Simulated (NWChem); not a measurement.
System meant: C6H4Cl, doublet; SMILES c1c[c]cc(Cl)c1

Input file for NWChem:

```
start job
memory heap 200 mb stack 900 mb global 1100 mb
geometry units angstroms noautoz
  Cl     0.022478    -2.235247     0.000000
  C     -0.034266    -0.489777     0.000000
  C     -1.288341     0.162587     0.000000
  C     -1.241261     1.543814     0.000000
  C     -0.106076     2.334985     0.000000
  C      1.127180     1.646569     0.000000
  C      1.166049     0.243613     0.000000
  H     -2.222118    -0.419449     0.000000
  H     -0.143445     3.435159     0.000000
  H      2.070760     2.215326     0.000000
  H      2.124451    -0.293326     0.000000
end
basis spherical
  * library def2-svp
end
dft
  odft
  mult 2
  xc b3lyp
  iterations 4
  mulliken
end
task dft energy
```

End of the output:

```
     --------------------------
     Expectation value of S2:
     --------------------------
      <S2> =      0.7545 (Exact =     0.7500)

 center of mass
 --------------
 x =  -0.03060452 y =  -0.12063435 z =   0.00000000

 moments of inertia (a.u.)
 ------------------
        1148.907086000082           0.000000000000           0.000000000000
           0.000000000000         299.865991246234           0.000000000000
           0.000000000000           0.000000000000        1448.773077246317

     Multipole analysis of the density
     ---------------------------------

     L   x y z        total         alpha         beta         nuclear
     -   - - -        -----         -----         ----         -------
     0   0 0 0     -0.000000    -29.000000    -28.000000     57.000000

     1   1 0 0      0.278084      1.488424     -1.210340      0.000000
     1   0 1 0      0.353400     -1.356181      1.709580      0.000000
     1   0 0 1      0.000000      0.000000      0.000000      0.000000

     2   2 0 0    -32.407094   -108.226734    -98.549601    174.369240
     2   1 1 0      1.719629      1.079654     -7.486252      8.126227
     2   1 0 1      0.000000      0.000000     -0.000000      0.000000
     2   0 2 0    -33.537375   -321.189280   -309.207990    596.859895
     2   0 1 1      0.000000     -0.000000      0.000000      0.000000
     2   0 0 2    -36.992802    -18.819589    -18.173213      0.000000

 ------------------------------------------------------------------------
 dft energy failed                                                                                  0
 ------------------------------------------------------------------------
 ------------------------------------------------------------------------
  current input line :
    26: task dft energy
 ------------------------------------------------------------------------
 ------------------------------------------------------------------------
 This type of error is most commonly associated with calculations not reaching convergence criteria
 ------------------------------------------------------------------------
 For more information see the NWChem manual at https://nwchemgit.github.io

0:dft energy failed:Received an Error in Communication
```

Q: Find the fault in this run and fix the input.

A: Convergence was not reached. Cause: the SCF was allowed too few iterations. This input runs:
```
start job
memory heap 200 mb stack 900 mb global 1100 mb
geometry units angstroms noautoz
  Cl     0.022478    -2.235247     0.000000
  C     -0.034266    -0.489777     0.000000
  C     -1.288341     0.162587     0.000000
  C     -1.241261     1.543814     0.000000
  C     -0.106076     2.334985     0.000000
  C      1.127180     1.646569     0.000000
  C      1.166049     0.243613     0.000000
  H     -2.222118    -0.419449     0.000000
  H     -0.143445     3.435159     0.000000
  H      2.070760     2.215326     0.000000
  H      2.124451    -0.293326     0.000000
end
basis spherical
  * library def2-svp
end
dft
  odft
  mult 2
  xc b3lyp
  iterations 150
  mulliken
end
task dft energy
```
It converges to -690.86250 Ha (B3LYP/def2-SVP, spin-unrestricted).
